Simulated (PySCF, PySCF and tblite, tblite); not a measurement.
# C4H9FGeO: telling isomers apart by computed NMR

Can the signals of one isomer of C4H9FGeO be assigned among several candidates?

Programs: PySCF 2.14.0 with density-fitted response routines of our own, and tblite 0.8.0. All values are computed, except where a source is named. Atoms count from 0 throughout.

## 1. The molecule as given

16 atoms, charge 0, multiplicity 1; geometry from: UFF geometry. This is the first candidate.

Bonds of the start (Å): C1–C2 1.53, C1–H7 1.12, C1–O6 1.41, C2–C3 1.48, C2–H8 1.11, C2–H9 1.11, C3–C4 1.50, C3–H10 1.12, C3–H11 1.11, C4–Ge5 1.94, C4–H12 1.11, C4–O6 1.41, F0–C1 1.37, Ge5–H13 1.56, Ge5–H14 1.55, Ge5–H15 1.55.

## 2. GFN2-xTB relaxation, isomer A, conformer 1

What the job is given:

```
{"job": {"xc": "GFN2-xTB", "basis": "xTB", "kind": "relax"}, "charge": 0, "multiplicity": 1}
F     -2.621800     1.078000    -0.875700
C     -1.672300     0.585300    -0.026300
C     -1.439100    -0.902500    -0.269000
C      0.027000    -1.046600    -0.095100
C      0.548100     0.319500    -0.448600
Ge     2.148600     0.770600     0.556200
O     -0.454800     1.279800    -0.210400
H     -1.999300     0.739200     1.035500
H     -2.018000    -1.535300     0.439400
H     -1.730200    -1.158600    -1.314200
H      0.239100    -1.295500     0.977300
H      0.443000    -1.849300    -0.743000
H      0.797500     0.346900    -1.528500
H      3.256400    -0.285600     0.273800
H      1.814600     0.788400     2.074000
H      2.653500     2.174600     0.143200
```

The run is started by

```sh
$ OMP_NUM_THREADS=1 python ens_run.py task.json out
```

One launch serves the whole session.

Standard output:

```text
step      E/eV     max force
  0    -649.43430    1.686
  1    -649.57718    0.799
  2    -649.62683    0.465
  3    -649.66178    0.443
  4    -649.67541    0.441
  5    -649.68998    0.349
  6    -649.70056    0.283
  7    -649.70955    0.259
  8    -649.71562    0.218
  9    -649.72071    0.199
 10    -649.72583    0.188
 11    -649.73226    0.224
 12    -649.73928    0.203
 13    -649.74560    0.168
 14    -649.75097    0.188
 15    -649.75598    0.171
 16    -649.76068    0.161
 17    -649.76487    0.148
 18    -649.76824    0.140
 19    -649.77132    0.146
 20    -649.77495    0.158
 21    -649.77923    0.188
 22    -649.78305    0.150
 23    -649.78566    0.126
 24    -649.78761    0.118
 25    -649.78962    0.107
 26    -649.79186    0.125
 27    -649.79414    0.119
 28    -649.79628    0.113
 29    -649.79827    0.110
 30    -649.79988    0.105
 31    -649.80156    0.120
 32    -649.80306    0.100
 33    -649.80543    0.134
 34    -649.80689    0.139
 35    -649.80909    0.085
 36    -649.81041    0.096
 37    -649.81153    0.076
 38    -649.81249    0.084
 39    -649.81339    0.065
 40    -649.81405    0.068
 41    -649.81458    0.058
 42    -649.81505    0.047
 43    -649.81546    0.045
 44    -649.81576    0.036
 45    -649.81576    0.036
 46    -649.81589    0.032
 47    -649.81616    0.027
 48    -649.81623    0.026
 49    -649.81643    0.033
 50    -649.81657    0.033
 51    -649.81677    0.030
 52    -649.81694    0.033
 53    -649.81714    0.036
 54    -649.81738    0.046
 55    -649.81774    0.061
 56    -649.81819    0.056
 57    -649.81863    0.057
 58    -649.81901    0.050
 59    -649.81939    0.057
 60    -649.81980    0.066
 61    -649.82020    0.048
 62    -649.82051    0.041
 63    -649.82075    0.035
 64    -649.82096    0.042
 65    -649.82113    0.035
 66    -649.82125    0.026
 67    -649.82135    0.028
 68    -649.82146    0.027
 69    -649.82158    0.030
 70    -649.82171    0.024
 71    -649.82183    0.030
 72    -649.82195    0.032
 73    -649.82208    0.029
 74    -649.82223    0.033
 75    -649.82239    0.035
 76    -649.82255    0.029
 77    -649.82270    0.030
 78    -649.82283    0.028
 79    -649.82296    0.031
 80    -649.82309    0.030
 81    -649.82323    0.031
 82    -649.82337    0.034
 83    -649.82350    0.032
 84    -649.82364    0.029
 85    -649.82379    0.035
 86    -649.82395    0.032
 87    -649.82409    0.035
 88    -649.82422    0.036
 89    -649.82438    0.033
 90    -649.82458    0.036
 91    -649.82477    0.031
 92    -649.82492    0.025
 93    -649.82500    0.018
 94    -649.82506    0.016
 95    -649.82511    0.018
 96    -649.82516    0.020
 97    -649.82520    0.018
 98    -649.82525    0.014
 99    -649.82528    0.015
100    -649.82532    0.013
101    -649.82534    0.010
102    -649.82536    0.011
103    -649.82537    0.011
104    -649.82538    0.008
105    -649.82539    0.010
106    -649.82540    0.007
107    -649.82541    0.007
108    -649.82542    0.008
109    -649.82544    0.010
110    -649.82546    0.012
111    -649.82548    0.010
112    -649.82550    0.011
113    -649.82552    0.014
114    -649.82556    0.015
115    -649.82560    0.016
116    -649.82565    0.017
117    -649.82569    0.012
118    -649.82571    0.008
119    -649.82572    0.008
120    -649.82573    0.009
121    -649.82574    0.009
122    -649.82575    0.007
123    -649.82575    0.007
124    -649.82576    0.005
125    -649.82576    0.006
126    -649.82577    0.008
127    -649.82577    0.006
128    -649.82578    0.005
129    -649.82578    0.005
130    -649.82578    0.008
131    -649.82579    0.011
132    -649.82580    0.014
133    -649.82582    0.013
134    -649.82583    0.009
135    -649.82585    0.008
136    -649.82586    0.012
137    -649.82588    0.016
138    -649.82590    0.016
139    -649.82593    0.012
140    -649.82594    0.009
141    -649.82595    0.009
142    -649.82596    0.008
143    -649.82597    0.005
144    -649.82597    0.004
```

Relaxing gained 0.392 eV and moved the atoms by 0.31 Å on average (rms).

**GFN2-xTB relaxation, isomer A, conformer 2**

What the job is given:

```
{"job": {"xc": "GFN2-xTB", "basis": "xTB", "kind": "relax"}, "charge": 0, "multiplicity": 1}
F     -2.256200     1.648900    -0.477500
C     -1.220100     1.194900     0.289700
C     -1.368900    -0.296900     0.564900
C     -0.530800    -0.908200    -0.510300
C      0.501000     0.159500    -0.784200
Ge     2.167600    -0.184700     0.160300
O     -0.002900     1.416800    -0.389800
H     -1.201700     1.755200     1.263000
H     -0.966800    -0.551000     1.566900
H     -2.442500    -0.621900     0.495700
H     -0.087000    -1.879000    -0.167900
H     -1.149600    -1.100600    -1.409000
H      0.720800     0.190500    -1.869300
H      2.754800    -1.550300    -0.290700
H      1.888700    -0.207900     1.688900
H      3.186000     0.943400    -0.142300
```

Standard output:

```text
step      E/eV     max force
  0    -649.49130    1.524
  1    -649.63966    0.742
  2    -649.69014    0.456
  3    -649.71872    0.450
  4    -649.73228    0.376
  5    -649.74203    0.285
  6    -649.74932    0.227
  7    -649.75485    0.204
  8    -649.75908    0.180
  9    -649.76250    0.169
 10    -649.76583    0.147
 11    -649.76947    0.176
 12    -649.77295    0.170
 13    -649.77573    0.146
 14    -649.77800    0.146
 15    -649.78035    0.132
 16    -649.78313    0.141
 17    -649.78610    0.136
 18    -649.78863    0.124
 19    -649.79063    0.120
 20    -649.79260    0.114
 21    -649.79482    0.141
 22    -649.79690    0.125
 23    -649.79835    0.098
 24    -649.79927    0.076
 25    -649.79997    0.064
 26    -649.80052    0.048
 27    -649.80092    0.051
 28    -649.80123    0.051
 29    -649.80155    0.047
 30    -649.80188    0.041
 31    -649.80218    0.036
 32    -649.80218    0.036
 33    -649.80231    0.034
 34    -649.80254    0.029
 35    -649.80261    0.028
 36    -649.80280    0.031
 37    -649.80291    0.026
 38    -649.80305    0.038
 39    -649.80319    0.042
 40    -649.80337    0.040
 41    -649.80357    0.045
 42    -649.80379    0.038
 43    -649.80401    0.034
 44    -649.80419    0.033
 45    -649.80433    0.022
 46    -649.80445    0.023
 47    -649.80455    0.024
 48    -649.80465    0.022
 49    -649.80474    0.021
 50    -649.80482    0.019
 51    -649.80489    0.021
 52    -649.80497    0.021
 53    -649.80506    0.026
 54    -649.80517    0.033
 55    -649.80530    0.031
 56    -649.80544    0.025
 57    -649.80557    0.026
 58    -649.80568    0.028
 59    -649.80581    0.031
 60    -649.80596    0.033
 61    -649.80612    0.029
 62    -649.80628    0.026
 63    -649.80643    0.032
 64    -649.80658    0.029
 65    -649.80668    0.020
 66    -649.80675    0.016
 67    -649.80679    0.015
 68    -649.80683    0.016
 69    -649.80688    0.018
 70    -649.80694    0.019
 71    -649.80700    0.020
 72    -649.80707    0.026
 73    -649.80715    0.031
 74    -649.80724    0.027
 75    -649.80734    0.024
 76    -649.80744    0.026
 77    -649.80754    0.026
 78    -649.80766    0.035
 79    -649.80779    0.035
 80    -649.80793    0.033
 81    -649.80806    0.030
 82    -649.80818    0.023
 83    -649.80829    0.021
 84    -649.80838    0.022
 85    -649.80847    0.023
 86    -649.80858    0.029
 87    -649.80869    0.026
 88    -649.80879    0.026
 89    -649.80885    0.016
 90    -649.80887    0.014
 91    -649.80890    0.013
 92    -649.80892    0.012
 93    -649.80894    0.012
 94    -649.80895    0.006
 95    -649.80896    0.007
 96    -649.80896    0.009
 97    -649.80897    0.010
 98    -649.80899    0.009
 99    -649.80900    0.010
100    -649.80903    0.011
101    -649.80904    0.010
102    -649.80905    0.005
103    -649.80905    0.005
104    -649.80906    0.005
105    -649.80906    0.006
106    -649.80907    0.006
107    -649.80907    0.003
```

The energy fell by 0.318 eV, and the atoms moved 0.20 Å (root mean square).

## 3. Shieldings, isomer A, conformer 1: PBE0/pcSseg-1 in water

What the job is given:

```
{"job": {"xc": "PBE0", "basis": "pcSseg-1", "solvent": "water", "kind": "nmr", "pop": true}, "charge": 0, "multiplicity": 1}
F     -2.125841     1.077975    -1.282394
C     -1.657355     0.596455    -0.063594
C     -1.499667    -0.930206    -0.166361
C      0.019601    -1.134859    -0.092420
C      0.558278     0.266717    -0.375871
Ge     2.220687     0.804106     0.544001
O     -0.426569     1.135538     0.198358
H     -2.379697     0.948457     0.681504
H     -2.028220    -1.435633     0.638468
H     -1.907129    -1.260676    -1.121075
H      0.308654    -1.450364     0.912468
H      0.383649    -1.866261    -0.810696
H      0.594673     0.437548    -1.459415
H      3.402827     0.036789     0.040145
H      2.057087     0.526534     2.000195
H      2.471425     2.256825     0.345276
```

Standard output:

```text
coarse grid: 60864 points
cycle   1  E = -2408.9072797492  dE =  2.254e-01  |g| = 1.066e+00  |ddm| = 3.635e+00
cycle   2  E = -2408.8364989170  dE =  7.078e-02  |g| = 1.220e+00  |ddm| = 1.124e+00
cycle   3  E = -2409.0185072383  dE = -1.820e-01  |g| = 1.375e-01  |ddm| = 7.120e-01
cycle   4  E = -2409.0211577818  dE = -2.651e-03  |g| = 5.779e-02  |ddm| = 9.925e-02
cycle   5  E = -2409.0216004697  dE = -4.427e-04  |g| = 7.992e-03  |ddm| = 3.732e-02
cycle   6  E = -2409.0216093243  dE = -8.855e-06  |g| = 3.657e-03  |ddm| = 6.665e-03
cycle   7  E = -2409.0216112581  dE = -1.934e-06  |g| = 5.039e-04  |ddm| = 2.262e-03
final grid: 129032 points
cycle   8  E = -2409.0217047242  dE = -3.429e-08  |g| = 6.593e-04  |ddm| = 1.634e-03
cycle   9  E = -2409.0217046481  dE =  7.605e-08  |g| = 9.752e-04  |ddm| = 9.828e-04
cycle  10  E = -2409.0217047927  dE = -1.446e-07  |g| = 4.829e-05  |ddm| = 5.665e-04
cycle  11  E = -2409.0217047932  dE = -4.388e-10  |g| = 1.633e-05  |ddm| = 4.790e-05
converged SCF energy = -2409.0217047932

GIAO shielding tensors (ppm)
atom      isotropic    diamagn.    paramagn.     s11        s22        s33       span
  0 F      314.075     474.943    -160.867    208.028    347.726    386.471    178.443
  1 C       67.513     242.521    -175.008     34.711     71.921     95.906     61.195
  2 C      148.003     251.204    -103.201    117.846    151.057    175.107     57.260
  3 C      154.632     248.156     -93.524    127.157    160.086    176.653     49.496
  4 C      113.485     251.351    -137.866     65.747    107.110    167.599    101.852
  5 Ge    1551.514    2754.106   -1202.593   1442.447   1537.919   1674.175    231.728
  6 O      210.120     400.964    -190.843    147.351    205.334    277.676    130.325
  7 H       25.366      28.361      -2.995     21.911     24.198     29.988      8.077
  8 H       29.101      29.534      -0.433     24.579     27.038     35.686     11.107
  9 H       29.410      29.675      -0.266     24.840     27.619     35.770     10.930
 10 H       29.838      31.405      -1.567     23.357     30.279     35.879     12.521
 11 H       29.355      30.292      -0.937     24.392     27.466     36.208     11.816
 12 H       27.281      31.937      -4.656     23.988     26.290     31.566      7.578
 13 H       28.014      28.392      -0.378     21.260     22.818     39.964     18.704
 14 H       28.413      28.969      -0.556     21.760     24.088     39.390     17.630
 15 H       27.984      28.700      -0.716     21.099     23.029     39.825     18.726
```

Run time: 22 s. Hardware: 1 thread of Intel Xeon 6985P-C at 2.30GHz, shared host; peak memory 1 GiB.

Key values: HOMO -7.99 eV, LUMO 1.11 eV; dipole 3.07 D.

## 4. Shieldings, isomer A, conformer 2: PBE0/pcSseg-1 in water

What the job is given:

```
{"job": {"xc": "PBE0", "basis": "pcSseg-1", "solvent": "water", "kind": "nmr", "pop": false}, "charge": 0, "multiplicity": 1}
F     -2.144622     1.518827    -0.718582
C     -1.215254     1.201054     0.269843
C     -1.381611    -0.268753     0.636520
C     -0.591023    -0.930535    -0.489133
C      0.504701     0.100187    -0.780087
Ge     2.234629    -0.226055     0.141158
O      0.051382     1.351350    -0.218354
H     -1.393040     1.921576     1.075893
H     -0.916049    -0.446106     1.606646
H     -2.427626    -0.562929     0.666177
H     -0.177746    -1.896032    -0.197803
H     -1.231375    -1.069406    -1.361603
H      0.636808     0.239583    -1.857038
H      2.993367    -1.375120    -0.451121
H      1.972054    -0.547623     1.578266
H      3.077806     0.998927     0.087808
```

Standard output:

```text
coarse grid: 60864 points
cycle   1  E = -2408.9090403428  dE =  2.228e-01  |g| = 1.064e+00  |ddm| = 3.593e+00
cycle   2  E = -2408.8366538936  dE =  7.239e-02  |g| = 1.222e+00  |ddm| = 1.145e+00
cycle   3  E = -2409.0192538108  dE = -1.826e-01  |g| = 1.422e-01  |ddm| = 7.400e-01
cycle   4  E = -2409.0221248757  dE = -2.871e-03  |g| = 5.813e-02  |ddm| = 1.036e-01
cycle   5  E = -2409.0225799348  dE = -4.551e-04  |g| = 8.860e-03  |ddm| = 3.862e-02
cycle   6  E = -2409.0225907398  dE = -1.081e-05  |g| = 3.883e-03  |ddm| = 7.525e-03
cycle   7  E = -2409.0225929256  dE = -2.186e-06  |g| = 4.726e-04  |ddm| = 2.532e-03
final grid: 129032 points
cycle   8  E = -2409.0226107335  dE = -6.609e-08  |g| = 6.163e-04  |ddm| = 2.508e-03
cycle   9  E = -2409.0226106664  dE =  6.714e-08  |g| = 9.118e-04  |ddm| = 9.715e-04
cycle  10  E = -2409.0226107947  dE = -1.283e-07  |g| = 5.046e-05  |ddm| = 5.795e-04
cycle  11  E = -2409.0226107951  dE = -4.393e-10  |g| = 1.752e-05  |ddm| = 4.915e-05
converged SCF energy = -2409.0226107951

GIAO shielding tensors (ppm)
atom      isotropic    diamagn.    paramagn.     s11        s22        s33       span
  0 F      317.445     475.715    -158.269    208.707    337.880    405.749    197.041
  1 C       69.167     243.523    -174.356     43.619     71.401     92.481     48.863
  2 C      150.124     250.114     -99.989    127.296    148.831    174.246     46.950
  3 C      159.631     248.862     -89.231    136.622    164.662    177.609     40.986
  4 C      110.249     248.854    -138.605     64.074     94.696    171.979    107.905
  5 Ge    1566.899    2754.900   -1188.000   1482.959   1538.061   1679.679    196.719
  6 O      223.152     400.619    -177.466    163.438    205.531    300.489    137.051
  7 H       25.488      28.519      -3.031     21.458     24.912     30.093      8.635
  8 H       29.576      30.891      -1.316     25.086     27.995     35.646     10.560
  9 H       29.339      29.483      -0.144     25.429     26.161     36.427     10.998
 10 H       29.573      30.652      -1.079     24.543     28.751     35.424     10.881
 11 H       29.039      30.482      -1.443     24.357     26.162     36.598     12.241
 12 H       26.640      30.682      -4.042     23.821     25.103     30.995      7.174
 13 H       28.139      28.701      -0.562     21.423     22.634     40.360     18.937
 14 H       28.408      29.192      -0.784     21.260     25.116     38.847     17.586
 15 H       28.292      28.993      -0.700     21.401     23.324     40.153     18.752
```

Run time: 20 s. Hardware: 1 thread of Intel Xeon 6985P-C at 2.30GHz, shared host; peak memory 1.1 GiB.

Key values: HOMO -7.54 eV, LUMO 1.09 eV; dipole 2.85 D.

## 5. Couplings, isomer A, conformer 1: B3LYP/6-31G*+pcJ-1

What the job is given:

```
{"job": {"xc": "B3LYP", "basis": {"default": "6-31G*", "H": "pcJ-1", "F": "pcJ-1"}, "nuclei": ["H", "F", "P", "Si", "B"], "kind": "j"}, "charge": 0, "multiplicity": 1}
F     -2.125841     1.077975    -1.282394
C     -1.657355     0.596455    -0.063594
C     -1.499667    -0.930206    -0.166361
C      0.019601    -1.134859    -0.092420
C      0.558278     0.266717    -0.375871
Ge     2.220687     0.804106     0.544001
O     -0.426569     1.135538     0.198358
H     -2.379697     0.948457     0.681504
H     -2.028220    -1.435633     0.638468
H     -1.907129    -1.260676    -1.121075
H      0.308654    -1.450364     0.912468
H      0.383649    -1.866261    -0.810696
H      0.594673     0.437548    -1.459415
H      3.402827     0.036789     0.040145
H      2.057087     0.526534     2.000195
H      2.471425     2.256825     0.345276
```

Standard output:

```text
coarse grid: 60864 points
cycle   1  E = -2409.5476644306  dE =  2.847e-01  |g| = 8.488e-01  |ddm| = 3.508e+00
cycle   2  E = -2409.4313179471  dE =  1.163e-01  |g| = 1.210e+00  |ddm| = 1.423e+00
cycle   3  E = -2409.6600525320  dE = -2.287e-01  |g| = 1.112e-01  |ddm| = 9.064e-01
cycle   4  E = -2409.6618569242  dE = -1.804e-03  |g| = 4.632e-02  |ddm| = 1.093e-01
cycle   5  E = -2409.6622102927  dE = -3.534e-04  |g| = 1.106e-02  |ddm| = 4.185e-02
cycle   6  E = -2409.6622273802  dE = -1.709e-05  |g| = 4.844e-03  |ddm| = 9.513e-03
cycle   7  E = -2409.6622309208  dE = -3.541e-06  |g| = 4.226e-04  |ddm| = 3.239e-03
final grid: 129032 points
cycle   8  E = -2409.6622981357  dE = -4.256e-08  |g| = 4.629e-04  |ddm| = 1.518e-03
cycle   9  E = -2409.6622980961  dE =  3.953e-08  |g| = 6.154e-04  |ddm| = 9.962e-04
cycle  10  E = -2409.6622981876  dE = -9.147e-08  |g| = 5.218e-05  |ddm| = 5.751e-04
cycle  11  E = -2409.6622981881  dE = -4.961e-10  |g| = 1.363e-05  |ddm| = 4.846e-05
converged SCF energy = -2409.6622981881

Indirect spin-spin couplings (Hz)
  i      j    bonds     total        FC       PSO       DSO        SD
  0 F    7 H    2     72.501    75.083     1.963    -0.608    -3.937
  0 F    8 H    3     21.699    22.617     0.781    -1.409    -0.290
  0 F    9 H    3     26.954    27.430    -0.408     0.939    -1.007
  0 F   10 H    4      1.516     1.808     1.318    -1.484    -0.126
  0 F   12 H    4      2.352     1.501     0.068     1.048    -0.265
  0 F   13 H    5     -0.278     0.527     0.513    -1.305    -0.013
  0 F   15 H    5     -0.203    -0.092     0.413    -0.510    -0.015
  7 H    8 H    3      6.217     5.930    -0.354     0.641         -
  7 H    9 H    3      0.982     1.480     1.185    -1.683         -
  7 H   10 H    4     -0.192    -0.050     0.560    -0.702         -
  7 H   11 H    4     -1.161    -0.612     1.418    -1.966         -
  7 H   12 H    4     -1.128    -0.576     1.513    -2.065         -
  7 H   13 H    5     -0.776     0.399     0.732    -1.907         -
  7 H   15 H    5     -0.447    -0.050     0.500    -0.897         -
  8 H    9 H    2    -14.370   -14.102     1.736    -2.004         -
  8 H   10 H    3     12.611    12.159    -0.335     0.786         -
  8 H   11 H    3      0.940     1.322     1.061    -1.442         -
  8 H   12 H    4     -0.848    -0.421     1.347    -1.774         -
  8 H   13 H    5     -0.725    -0.035     0.560    -1.251         -
  8 H   14 H    5      0.237     0.138     0.171    -0.072         -
  8 H   15 H    5     -0.576     0.313     0.660    -1.549         -
  9 H   10 H    3      9.386     9.956     1.510    -2.081         -
  9 H   11 H    3     10.645    10.319    -0.285     0.611         -
  9 H   12 H    4      0.159    -0.155    -0.245     0.558         -
  9 H   13 H    5     -0.545    -0.014     0.508    -1.039         -
  9 H   14 H    5     -0.266     0.197     0.706    -1.169         -
  9 H   15 H    5     -0.585     0.183     0.672    -1.439         -
 10 H   11 H    2    -12.070   -12.137     1.782    -1.715         -
 10 H   12 H    3     12.599    13.124     1.605    -2.130         -
 10 H   13 H    4     -0.460    -0.026    -0.062    -0.372         -
 10 H   14 H    4      0.999    -0.212    -0.937     2.147         -
 10 H   15 H    4     -1.325     1.116     0.622    -3.063         -
 11 H   12 H    3      6.533     5.893    -0.244     0.885         -
 11 H   13 H    4      0.649     0.442    -0.133     0.340         -
 11 H   14 H    4     -0.546     0.032     0.507    -1.085         -
 11 H   15 H    4     -2.103    -0.367     0.714    -2.450         -
 12 H   13 H    3     -1.573    -0.936     0.126    -0.763         -
 12 H   14 H    3      4.938     7.635     1.084    -3.781         -
 12 H   15 H    3     -0.825    -0.247     0.118    -0.696         -
 13 H   14 H    2      5.988     9.804     0.811    -4.627         -
 13 H   15 H    2      5.612     9.486     0.849    -4.723         -
 14 H   15 H    2      6.465    10.428     0.817    -4.779         -
```

Run time: 34 s. Hardware: 1 thread of Intel Xeon 6985P-C at 2.30GHz, shared host; peak memory 1.1 GiB.

In short: HOMO -7.66 eV, LUMO 0.65 eV; dipole 2.35 D.

[end of part 1 of 3]
